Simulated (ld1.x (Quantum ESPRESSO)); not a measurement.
# Pseudopotential generation for Ag: ultrasoft, LDA (PW92)

Aim: build the potential from the settings below, then test how well it stands in for the atom: other configurations, scattering, ghost states and the plane-wave cutoff that it needs.

Program: ld1.x (Quantum ESPRESSO) 7.5. Reference atom: LDA (PW92), scalar-relativistic, spherical and spin-unpolarised. All values are calculated.

### Step 1. Starting point

Typed settings, in words:

```json
{"element": "silver (Ag, Z = 47)", "type": "ultrasoft", "frozen core": "[Ar] 3d10 4s2", "valence charge": "17", "reference configuration": "4p6 4d10 5s1 5p0", "partial waves": "5s (bound): rcut 2.05, rcutus 2.30 bohr; 5s channel at 1.1 Ry: rcut 2.05, rcutus 2.30 bohr; 4p (bound): rcut 1.35, rcutus 1.55 bohr; 5p (bound, empty): rcut 1.35, rcutus 1.55 bohr; 4d (bound): rcut 1.55, rcutus 2.00 bohr; 4d channel at 0.1 Ry: rcut 1.55, rcutus 2.00 bohr", "local potential": "all-electron potential smoothed inside 1.50 bohr (lloc = -1)", "core correction": "a·sin(br)/r model core inside 1.60 bohr", "augmentation charge": "PSQ, inside the norm-conserving radii"}
```

The outer shells as boxes (Hund's rule for the drawing; the calculation is spin-unpolarised):

```
[Ar] core
3d [↑↓][↑↓][↑↓][↑↓][↑↓]
4s [↑↓]
4p [↑↓][↑↓][↑↓]
4d [↑↓][↑↓][↑↓][↑↓][↑↓]
5s [↑ ]
5p [  ][  ][  ]
```

An earlier all-electron run gives the scale for the radii.

All-electron outer shells of the reference configuration (LDA (PW92), scalar-relativistic, ld1.x):

```json
{"shell": "3d", "level (eV)": "-358.89", "outermost node (bohr)": "–", "outermost maximum (bohr)": "0.27"}
{"shell": "4s", "level (eV)": "-95.08", "outermost node (bohr)": "0.44", "outermost maximum (bohr)": "0.82"}
{"shell": "4p", "level (eV)": "-58.67", "outermost node (bohr)": "0.44", "outermost maximum (bohr)": "0.87"}
{"shell": "4d", "level (eV)": "-7.66", "outermost node (bohr)": "0.43", "outermost maximum (bohr)": "1.04"}
{"shell": "5s", "level (eV)": "-4.71", "outermost node (bohr)": "1.11", "outermost maximum (bohr)": "2.49"}
{"shell": "5p", "level (eV)": "-0.84", "outermost node (bohr)": "1.25", "outermost maximum (bohr)": "3.67"}
```

### Step 2. The generation run

Ag.in

```
 &input
   title='Ag', zed=47., rel=1, dft='PW', iswitch=3,
   config='[Kr] 4d10 5s1 5p0',
   nld=3, rlderiv=2.50, eminld=-6.0, emaxld=5.0, deld=0.02
 /
 &inputp
   pseudotype=3, tm=.true., lloc=-1, rcloc=1.50,
   nlcc=.true., rcore=1.60,
   which_augfun='PSQ', rmatch_augfun_nc=.true.,
   file_pseudopw='Ag.UPF', file_wfcaegen='ae.wfc', file_wfcncgen='nc.wfc', file_beta='beta', file_chi='chi', file_wfcusgen='us.wfc'
 /
6
5S  1  0   1.00   0.00  2.05  2.30  0.0
5S  1  0   0.00   1.10  2.05  2.30  0.0
4P  2  1   6.00   0.00  1.35  1.55  0.0
5P  3  1   0.00   0.00  1.35  1.55  0.0
4D  3  2  10.00   0.00  1.55  2.00  0.0
4D  3  2   0.00   0.10  1.55  2.00  0.0
 &test
   configts(1)='4p6 4d10 5s1 5p0'
 /
```

On the command line:

```bash
ld1.x < Ag.in > Ag.out
```

The output, Ag.out (without the banner and most projector matrices):

```text
     Program LD1 v.7.5
     --------------------------- All-electron run ----------------------------

     Ag
     scalar relativistic calculation

     atomic number is 47.00
     dft =PW   lsd =0 sic =0 latt =0  beta=0.20 tr2=1.0E-14
     Exchange-correlation= PW
                           (   1   4   0   0   0   0   0)
     mesh =1237 r(mesh) =  99.46963 a.u. xmin = -7.00 dx = 0.01250
     1 Ry =  13.60569312 eV, c = 137.03599908

     n l     nl                  e(Ry)          e(Ha)          e(eV)
     1 0     1S 1( 2.00)     -1859.4407      -929.7204    -25298.9802
     2 0     2S 1( 2.00)      -273.8436      -136.9218     -3725.8315
     2 1     2P 1( 6.00)      -245.7925      -122.8962     -3344.1767
     3 0     3S 1( 2.00)       -50.1677       -25.0839      -682.5665
     3 1     3P 1( 6.00)       -40.9541       -20.4770      -557.2086
     4 0     4S 1( 2.00)        -6.9881        -3.4940       -95.0776
     4 1     4P 1( 6.00)        -4.3120        -2.1560       -58.6679
     3 2     3D 1(10.00)       -26.3780       -13.1890      -358.8904
     4 2     4D 1(10.00)        -0.5632        -0.2816        -7.6622
     5 0     5S 1( 1.00)        -0.3464        -0.1732        -4.7129
     5 1     5P 1( 0.00)        -0.0619        -0.0310        -0.8425

     final scf error:  5.3E-15 reached in  25 iterations

     Etot =  -10622.268280 Ry,   -5311.134140 Ha, -144523.322487 eV

     Ekin =   11032.477641 Ry,    5516.238821 Ha,  150104.505170 eV
     Encl =  -25685.717747 Ry,  -12842.858874 Ha, -349471.993312 eV
     Eh   =    4319.225217 Ry,    2159.612608 Ha,   58766.052826 eV
     Exc  =    -288.253390 Ry,    -144.126695 Ha,   -3921.887172 eV

     normalization and overlap integrals

     s(1S/1S) =  1.000000  <r> =   0.0311  <r2> =    0.0013  r(max) =   0.0202
     s(2S/2S) =  1.000000  <r> =   0.1351  <r2> =    0.0215  r(max) =   0.1136
     s(2P/2P) =  1.000000  <r> =   0.1177  <r2> =    0.0169  r(max) =   0.0907
     s(3S/3S) =  1.000000  <r> =   0.3692  <r2> =    0.1559  r(max) =   0.3328
     s(3P/3P) =  1.000000  <r> =   0.3681  <r2> =    0.1574  r(max) =   0.3246
     s(4S/4S) =  1.000000  <r> =   0.9112  <r2> =    0.9421  r(max) =   0.8186
     s(4P/4P) =  1.000000  <r> =   1.0003  <r2> =    1.1495  r(max) =   0.8714
     s(3D/3D) =  1.000000  <r> =   0.3460  <r2> =    0.1427  r(max) =   0.2725
     s(4D/4D) =  1.000000  <r> =   1.4213  <r2> =    2.5206  r(max) =   1.0381
     s(5S/5S) =  1.000000  <r> =   3.1088  <r2> =   11.2422  r(max) =   2.4902
     s(5P/5P) =  1.000000  <r> =   5.0009  <r2> =   30.4738  r(max) =   3.6688

     ------------------------ End of All-electron run ------------------------

     --------------------- Generating US pseudopotential ---------------------

      Generating local potential from pseudized AE potential:
      Matching radius rcloc =   1.5000

      Local pseudo, rcloc= 1.492 Estimated cut-off energy=    11.41 Ry

      Computing core charge for nlcc:

       r > 1.61 : true rho core
       r < 1.61 : rho core = a sin(br)/r    a=   0.48  b=   1.74

      Integrated core pseudo-charge :   0.53
      Wfc-us  5S rcutus= 2.282  Estimated cut-off energy=     8.29 Ry
      Wfc-us  5S rcutus= 2.282  Estimated cut-off energy=    10.57 Ry
      Wfc-us  4P rcutus= 1.568  Estimated cut-off energy=    34.59 Ry
      Wfc-us  5P rcutus= 1.568  Estimated cut-off energy=    63.40 Ry
      Wfc-us  4D rcutus= 2.013  Estimated cut-off energy=    29.00 Ry
      Wfc-us  4D rcutus= 2.013  Estimated cut-off energy=    38.25 Ry

     Q pseudized with Bessel functions
     Expected ecutrho=     182.8101 due to l1=  1   l2=  1

     ------------------- End of pseudopotential generation -------------------

     [... the all-electron block is printed once more ...]


     Computing logarithmic derivative in   2.50583
     Computing logarithmic derivative in   2.50583
     Computing the partial wave expansion
     R is outside the sphere for l=    0 j= 0.00
     R is outside the sphere for l=    0 j= 0.00
     R is outside the sphere for l=    1 j= 0.00
     R is outside the sphere for l=    1 j= 0.00
     R is outside the sphere for l=    2 j= 0.00
     R is outside the sphere for l=    2 j= 0.00

     ---------------------- Testing the pseudopotential ----------------------

     Ag
     scalar relativistic calculation

     atomic number is 47.00   valence charge is 17.00
     dft =PW   lsd =0 sic =0 latt =0  beta=0.20 tr2=1.0E-14
     mesh =1237 r(mesh) =  99.46963 xmin = -7.00 dx = 0.01250

     n l     nl             e AE (Ry)        e PS (Ry)    De AE-PS (Ry)
     2 1     4P   1( 6.00)       -4.31201       -4.31201       -0.00000
     3 2     4D   1(10.00)       -0.56316       -0.56316        0.00000
     1 0     5S   1( 1.00)       -0.34639       -0.34639        0.00000
     3 1     5P   1( 0.00)       -0.06192       -0.06192       -0.00000

     eps = 4.2E-16  iter =  4

     Etot =  -10622.268280 Ry,   -5311.134140 Ha, -144523.322487 eV
     Etotps =  -224.660935 Ry,    -112.330467 Ha,   -3056.667736 eV

     Ekin =      57.461239 Ry,      28.730619 Ha,     781.799983 eV
     Encl =    -494.871745 Ry,    -247.435872 Ha,   -6733.073095 eV
     Ehrt =     199.233013 Ry,      99.616507 Ha,    2710.703241 eV
     Ecxc =     -23.793579 Ry,     -11.896790 Ha,    -323.728137 eV
     (Ecc =      -0.279044 Ry,      -0.139522 Ha,      -3.796587 eV)
     Epseu=      37.310137 Ry,      18.655068 Ha,     507.630271 eV

     ---------------------- End of pseudopotential test ----------------------
```

It took 1.7 s on 1 thread of Neoverse-V2, shared host. This counts the later configuration tests of the new file too.

All-electron and pseudo partial waves u(r) = r·R(r), from the program's wave files:

```tsv
r (bohr)	5s AE	5s PS	4p AE	4p PS
0.115	-0.0928	0.0218	0.1969	0.0429
0.230	0.1495	0.0443	-0.5642	0.1639
0.345	0.1246	0.0681	-0.4669	0.3421
0.460	-0.0564	0.0939	0.0849	0.5473
0.575	-0.2089	0.1220	0.6191	0.7459
0.690	-0.2714	0.1528	0.9655	0.9074
0.805	-0.2511	0.1863	1.1202	1.0102
0.920	-0.1756	0.2224	1.1346	1.0448
1.035	-0.0718	0.2608	1.0641	1.0146
1.150	0.0410	0.3010	0.9512	0.9332
1.265	0.1506	0.3423	0.8239	0.8210
1.380	0.2506	0.3839	0.6982	0.6988
1.495	0.3379	0.4248	0.5827	0.5828
1.610	0.4116	0.4642	0.4808	0.4808
1.725	0.4721	0.5009	0.3934	0.3934
1.840	0.5203	0.5341	0.3199	0.3199
1.955	0.5575	0.5628	0.2588	0.2588
2.070	0.5850	0.5864	0.2085	0.2085
2.185	0.6041	0.6042	0.1676	0.1676
2.300	0.6159	0.6159	0.1343	0.1343
2.415	0.6216	0.6216	0.1074	0.1074
2.530	0.6222	0.6222	0.0857	0.0857
2.645	0.6184	0.6184	0.0683	0.0683
2.760	0.6109	0.6109	0.0544	0.0544
2.875	0.6006	0.6006	0.0433	0.0433
2.990	0.5879	0.5879	0.0344	0.0344
```

(Continued in part 2 of 2.)
